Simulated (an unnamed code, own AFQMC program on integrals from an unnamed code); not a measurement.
# CHGe (doublet): quantum Monte Carlo beside coupled cluster at scale of all distances = 1.278, cc-pVDZ, part 2 of 2

unnamed code, Gaussian basis, and an in-house AFQMC program on its integrals; all values are calculated; cc-pVDZ, frozen cores.

**12. Phaseless AFQMC, CISD trial on UHF (settings varied)**

It reads the integrals that the CCSD(T) run on this determinant wrote.

The run is started by

```bash
> afqmc ham --method phaseless --trial cisd --walkers 20 --populations 1 --least-time 40 --time-step 0.04 --steps-per-block 5 --equilibration-blocks 30 --max-blocks 100 --target-error 0.00144 --factor-cut 1e-05 --start determinant --seed 1646 --taylor-order 8
```

Log:

```text
orbitals 31  electrons 5 4  factors 217 of 506
reference energy -2113.44788731 Eh
CCSD correlation -0.26236822 Eh in 23 cycles, weight of the determinant in the CISD state 0.6386
energy of the start -2113.710256 Eh
 block  time / (1/Eh)  mean weight  energy / Eh
     1     0.200  0.9883  -2113.706609
     2     0.400  0.9993  -2113.707985
     3     0.600  0.9932  -2113.716828
     4     0.800  1.0128  -2113.718923
     5     1.000  1.0118  -2113.716521
     6     1.200  0.9997  -2113.713179
     7     1.400  0.9843  -2113.718366
     8     1.600  0.9897  -2113.715124
     9     1.800  1.0095  -2113.723606
    10     2.000  1.0061  -2113.716950
    13     2.600  0.9843  -2113.714321
    16     3.200  1.0000  -2113.708162
    19     3.800  1.0027  -2113.726997
    22     4.400  0.9941  -2113.730061
    25     5.000  1.0219  -2113.737578
    28     5.600  1.0158  -2113.726703
    31     6.200  0.9912  -2113.733738
    34     6.800  1.0117  -2113.723183
    37     7.400  0.9647  -2113.734555
    40     8.000  0.9722  -2113.719969
    43     8.600  0.9725  -2113.731271
    46     9.200  0.9876  -2113.723865
    49     9.800  0.9711  -2113.711001
    52    10.400  1.0212  -2113.709523
    55    11.000  1.0076  -2113.710536
    58    11.600  1.0135  -2113.737030
    61    12.200  1.0167  -2113.721451
    64    12.800  0.9842  -2113.717966
    67    13.400  0.9965  -2113.720382
    70    14.000  0.9972  -2113.703315
    73    14.600  1.0127  -2113.707665
    76    15.200  1.0238  -2113.710801
    79    15.800  0.9840  -2113.723755
    82    16.400  1.0029  -2113.725579
    85    17.000  1.0295  -2113.749543
    88    17.600  0.9960  -2113.724422
    91    18.200  1.0012  -2113.715329
    94    18.800  1.0103  -2113.732509
    97    19.400  1.0267  -2113.722705
   100    20.000  1.0015  -2113.737957
   103    20.600  1.0168  -2113.785790
   106    21.200  0.9858  -2113.728661
   109    21.800  0.9987  -2113.727067
   112    22.400  1.0015  -2113.699032
   115    23.000  0.9762  -2113.704701
   118    23.600  1.0075  -2113.714189
   121    24.200  1.0025  -2113.730896
   124    24.800  0.9873  -2113.751172
   127    25.400  0.9869  -2113.719597
   130    26.000  0.9868  -2113.709574
blocks merged  error / Eh  count
     1  0.001748  100
     2  0.002283  50
     4  0.002845  25
     8  0.003670  12
energy -2113.724976 +/- 0.002845 Eh
```

Energy -57517.3868 ± 0.0774 eV. The run doesn't count as converged. Caveats: constraint bias not in the error; error not settled; halves of the run differ; error above the target; other roots. The error still grows with block length (0.0621 to 0.0999 eV), so the bar may be too small.

**13. Phaseless AFQMC, CISD trial on UHF (settings varied)**

It reads the integrals that the CCSD(T) run on this determinant wrote.

The run is started by

```bash
> afqmc ham --method phaseless --trial cisd --walkers 80 --populations 1 --least-time 40 --time-step 0.005 --steps-per-block 25 --equilibration-blocks 24 --max-blocks 18 --target-error 0.00144 --factor-cut 1e-05 --start spin_pure --seed 555 --taylor-order 4
```

Log:

```text
orbitals 31  electrons 5 4  factors 217 of 506
reference energy -2113.44788731 Eh
CCSD correlation -0.26236822 Eh in 23 cycles, weight of the determinant in the CISD state 0.6386
energy of the start -2113.709817 Eh
 block  time / (1/Eh)  mean weight  energy / Eh
     1     0.125  0.9990  -2113.706577
     2     0.250  1.0015  -2113.706115
     3     0.375  1.0003  -2113.706033
     4     0.500  0.9990  -2113.706298
     5     0.625  0.9980  -2113.707265
     6     0.750  1.0016  -2113.708932
     7     0.875  0.9987  -2113.711059
     8     1.000  0.9979  -2113.711698
     9     1.125  1.0004  -2113.711133
    10     1.250  0.9992  -2113.712585
    11     1.375  1.0009  -2113.714866
    12     1.500  0.9999  -2113.717785
    13     1.625  1.0002  -2113.719476
    14     1.750  1.0011  -2113.718827
    15     1.875  1.0012  -2113.718851
    16     2.000  0.9993  -2113.718177
    17     2.125  1.0009  -2113.721108
    18     2.250  0.9985  -2113.721594
    19     2.375  1.0002  -2113.727514
    20     2.500  0.9988  -2113.726123
    21     2.625  0.9999  -2113.728525
    22     2.750  1.0004  -2113.726152
    23     2.875  1.0006  -2113.728764
    24     3.000  1.0006  -2113.728207
    25     3.125  1.0004  -2113.731592
    26     3.250  0.9991  -2113.728545
    27     3.375  0.9996  -2113.723814
    28     3.500  1.0000  -2113.720611
    29     3.625  0.9988  -2113.721571
    30     3.750  1.0000  -2113.721062
    31     3.875  0.9997  -2113.721878
    32     4.000  0.9995  -2113.721454
    33     4.125  1.0027  -2113.726332
    34     4.250  0.9999  -2113.730733
    35     4.375  0.9997  -2113.729556
    36     4.500  1.0002  -2113.730568
    37     4.625  1.0004  -2113.737950
    38     4.750  0.9995  -2113.747849
    39     4.875  1.0004  -2113.763073
    40     5.000  1.0019  -2113.746017
    41     5.125  0.9985  -2113.741149
    42     5.250  0.9999  -2113.751094
blocks merged  error / Eh  count
     1  0.002898  18
     2  0.004002  9
energy -2113.733049 +/- 0.002898 Eh
```

Energy -57517.6064 ± 0.0789 eV. The run doesn't count as converged. Caveats: constraint bias not in the error; error not settled; halves of the run differ; error above the target; other roots.

**14. AFQMC on the ladder**

On the UHF determinant, counted from CCSDT(Q) (a yardstick, not exact):

| level | energy (eV) | from CCSDT(Q) (meV) | statistical error (meV) |
| --- | --- | --- | --- |
| HF | -57509.8468 | +8005.8 |  |
| MP2 | -57515.8406 | +2012.0 |  |
| CCSD | -57516.9862 | +866.4 |  |
| CCSD(T) | -57517.7282 | +124.4 |  |
| CCSDT(Q) | -57517.8526 | 0.0 |  |
| Phaseless AFQMC, CISD trial, step 0.005, 60 walkers | -57517.4469 | +405.7 | 38.5 |
| Phaseless AFQMC, single-determinant trial, step 0.005, 120 walkers | -57516.9250 | +927.5 | 80.5 |

The functionals' totals stand on their own zeros and serve differences with other points: PBE -57552.747 eV; r2SCAN -57561.548 eV; PBE0 -57553.848 eV; B3LYP -57563.843 eV; wB97M-V -57558.587 eV; B2PLYP -57549.798 eV.

**15. Outcome**

The summary covers parts 1 to 2.

| quantity | value |
| --- | --- |
| CCSD(T) on UHF from CCSDT(Q) | +124.4 meV |
| Phaseless AFQMC, CISD trial on UHF from CCSDT(Q) | +405.7 ± 38.5 meV |
| Phaseless AFQMC, single-determinant trial on UHF from CCSDT(Q) | +927.5 ± 80.5 meV |

On UHF the phaseless walk with the CISD trial lies +405.7 meV from CCSDT(Q), 11 times its error bar. A single-determinant trial moves the result by +521.8 meV. Error bars are statistical and leave out the constraint, the time step and what remains of the start.
